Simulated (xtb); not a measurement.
# CH7GeNS (SMILES C[S][GeH2][NH2]) at GFN2-xTB

Aim: the vertical singlet–triplet gap of CH7GeNS at GFN2-xTB, from 2 runs. 

The results are computed with xtb 6.7.1.

19 further runs of the same task are left out: 19 set aside as unsound or not needed.

## Step 1: Starting point

CH7GeNS has 11 atoms, charge 0, and is taken as a singlet. SMILES: `C[S][GeH2][NH2]`. Geometry: a GFN2-xTB relaxation, a rough one for these elements and not checked as a minimum. This is one conformer, not always the lowest.

Bond lengths: C1–S2 1.826 Å, S2–Ge3 2.232 Å, Ge3–N4 1.812 Å, C1–H5 1.084 Å, C1–H6 1.087 Å, C1–H7 1.087 Å, Ge3–H8 1.498 Å, Ge3–H9 1.508 Å, N4–H10 1.010 Å, N4–H11 1.011 Å. Some angles: C1–S2–Ge3 98.9°, S2–Ge3–N4 114.9°, S2–C1–H5 106.3°, S2–C1–H6 110.0°, S2–C1–H7 110.2°, S2–Ge3–H8 108.2°, S2–Ge3–H9 110.2°, N4–Ge3–H8 106.5°, N4–Ge3–H9 104.7°, Ge3–N4–H10 117.9°.

## Step 2: Energy and forces at GFN2-xTB

Input file in.coord:

```
$coord angs
    -1.0760900     1.5582300     0.2498900  C
     0.7237500     1.5360700    -0.0578700  S
     1.1188900    -0.6231100     0.3482500  Ge
     0.3569700    -1.7731400    -0.8260300  N
    -1.3882300     2.5926300     0.1597300  H
    -1.2871200     1.1942800     1.2519500  H
    -1.5908400     0.9541100    -0.4931200  H
     2.5973500    -0.8502900     0.2685700  H
     0.5496900    -1.0134300     1.6888000  H
    -0.6465000    -1.8824500    -0.7979100  H
     0.6421300    -1.6929000    -1.7922800  H
$end
```

Run with:

```bash
$ xtb in.coord --grad --json -P 1 > out.txt
```

Standard output:

```text
* xtb version 6.7.1
[...]
          :  # basis functions                  35          :
[...]
          :  # electrons                        26          :
[...]
          :  Hamiltonian                  GFN2-xTB          :
[...]
          :  net charge                          0          :
          :  unpaired electrons                  0          :
[...]
   *** convergence criteria satisfied after 13 iterations ***
[...]
         ::                     SUMMARY                     ::
         :::::::::::::::::::::::::::::::::::::::::::::::::::::
         :: total energy             -13.818776666187 Eh    ::
         :: gradient norm              0.000778794247 Eh/a0 ::
         :: HOMO-LUMO gap              4.478940315881 eV    ::
         ::.................................................::
         :: SCC energy               -13.939383368072 Eh    ::
         :: -> isotropic ES            0.011833851984 Eh    ::
         :: -> anisotropic ES          0.002234044056 Eh    ::
         :: -> anisotropic XC          0.009267155631 Eh    ::
         :: -> dispersion             -0.006622646260 Eh    ::
         :: repulsion energy           0.120606701885 Eh    ::
         :: add. restraining           0.000000000000 Eh    ::
         :: total charge               0.000000000000 e     ::
         :::::::::::::::::::::::::::::::::::::::::::::::::::::
[...]
        13        2.0000           -0.3644217              -9.9164 (HOMO)
        14                         -0.1998237              -5.4375 (LUMO)
[...]
     #   Z          covCN         q      C6AA      α(0)
     1   6 C        3.746    -0.042    21.389     6.597
     2  16 S        1.855    -0.264   152.433    20.780
     3  32 Ge       3.598     0.214   168.070    23.309
     4   7 N        2.553    -0.371    29.609     8.081
     5   1 H        0.925     0.059     2.206     2.323
     6   1 H        0.925     0.049     2.333     2.389
     7   1 H        0.925     0.045     2.382     2.414
     8   1 H        0.938    -0.007     3.186     2.791
     9   1 H        0.936    -0.018     3.396     2.881
    10   1 H        0.861     0.166     1.295     1.783
    11   1 H        0.861     0.170     1.272     1.766
[...]
molecular dipole:
                 x           y           z       tot (Debye)
 q only:       -0.538      -0.504      -0.069
   full:       -0.927      -0.451      -0.150       2.648
molecular quadrupole (traceless):
[...]
          | TOTAL ENERGY              -13.818776666187 Eh   |
          | GRADIENT NORM               0.000778794247 Eh/α |
          | HOMO-LUMO GAP               4.478940315881 eV   |
           -------------------------------------------------
[...]
```

Standard error:

```text
normal termination of xtb
```

Wall time 0.046 s (1 thread of Intel Xeon Platinum 8259CL at 2.50GHz (Skylake/Cascade Lake), shared host).

## Step 3: The triplet

Input file xcontrol:

```
$chrg 0
$spin 2
$end
```

Input file mol.xyz:

```xyz
11
start
C     -1.076090     1.558230     0.249890
S      0.723750     1.536070    -0.057870
Ge     1.118890    -0.623110     0.348250
N      0.356970    -1.773140    -0.826030
H     -1.388230     2.592630     0.159730
H     -1.287120     1.194280     1.251950
H     -1.590840     0.954110    -0.493120
H      2.597350    -0.850290     0.268570
H      0.549690    -1.013430     1.688800
H     -0.646500    -1.882450    -0.797910
H      0.642130    -1.692900    -1.792280
```

Run with:

```bash
$ xtb mol.xyz --grad -I xcontrol | tee run.log
```

Standard output:

```text
* xtb version 6.7.1
[...]
          :  # basis functions                  35          :
[...]
          :  # electrons                        26          :
[...]
          :  Hamiltonian                  GFN2-xTB          :
[...]
          :  net charge                          0          :
          :  unpaired electrons                  2          :
[...]
   *** convergence criteria satisfied after 21 iterations ***
[...]
         ::                     SUMMARY                     ::
         :::::::::::::::::::::::::::::::::::::::::::::::::::::
         :: total energy             -13.634185393314 Eh    ::
         :: gradient norm              0.091364121645 Eh/a0 ::
         :: HOMO-LUMO gap              0.906577762533 eV    ::
         ::.................................................::
         :: SCC energy               -13.754792095199 Eh    ::
         :: -> isotropic ES            0.008034064659 Eh    ::
         :: -> anisotropic ES          0.000151852021 Eh    ::
         :: -> anisotropic XC          0.007832456085 Eh    ::
         :: -> dispersion             -0.006682691573 Eh    ::
         :: repulsion energy           0.120606701885 Eh    ::
         :: add. restraining           0.000000000000 Eh    ::
         :: total charge              -0.000000000000 e     ::
         :::::::::::::::::::::::::::::::::::::::::::::::::::::
[...]
        14        1.0000           -0.1946797              -5.2975 (HOMO)
        15                         -0.1613635              -4.3909 (LUMO)
[...]
     #   Z          covCN         q      C6AA      α(0)
     1   6 C        3.746    -0.098    22.444     6.758
     2  16 S        1.855    -0.164   147.996    20.476
     3  32 Ge       3.598     0.193   168.508    23.340
     4   7 N        2.553    -0.355    29.165     8.020
     5   1 H        0.925     0.038     2.472     2.459
     6   1 H        0.925     0.036     2.496     2.471
     7   1 H        0.925     0.039     2.456     2.451
     8   1 H        0.938    -0.000     3.058     2.734
     9   1 H        0.936    -0.034     3.723     3.017
    10   1 H        0.861     0.173     1.255     1.755
    11   1 H        0.861     0.172     1.262     1.760
[...]
molecular dipole:
                 x           y           z       tot (Debye)
 q only:       -0.204      -0.563      -0.238
   full:       -0.835      -0.702      -0.317       2.888
molecular quadrupole (traceless):
[...]
          | TOTAL ENERGY              -13.634185393314 Eh   |
          | GRADIENT NORM               0.091364121645 Eh/α |
          | HOMO-LUMO GAP               0.906577762533 eV   |
           -------------------------------------------------
[...]
```

Standard error:

```text
normal termination of xtb
```

It took 0.05 s on 1 thread of Intel Xeon Platinum 8259CL at 2.50GHz (Skylake/Cascade Lake), shared host.

## Step 4: Results

At GFN2-xTB:

| quantity | value |
| --- | --- |
| singlet: total energy | -13.81878 Eh |
| singlet: dipole moment | 2.65 D |
| singlet: HOMO energy | -9.92 eV |
| singlet: LUMO energy | -5.44 eV |
| singlet: HOMO–LUMO gap | 4.48 eV |
| singlet: dispersion energy | -17.39 kJ/mol |
| singlet: largest force on an atom | 0.023 eV/Å |
| singlet: mean polarisability (D4 model) | 75.1 bohr³ |
| triplet: total energy | -13.63419 Eh |
| triplet: dipole moment | 2.89 D |
| triplet: HOMO energy (partly filled) | -5.30 eV |
| triplet: LUMO energy | -4.39 eV |
| triplet: dispersion energy | -17.55 kJ/mol |
| triplet: largest force on an atom | 3.881 eV/Å |
| triplet: mean polarisability (D4 model) | 75.2 bohr³ |
| vertical energy of the triplet above the singlet | 5.023 eV |

The method runs without spin polarisation, so open shells lack the exchange term that lowers high spin: such gaps come out too high and can have the wrong sign. At this shape the triplet lies 5.02 eV (485 kJ/mol) above the singlet.
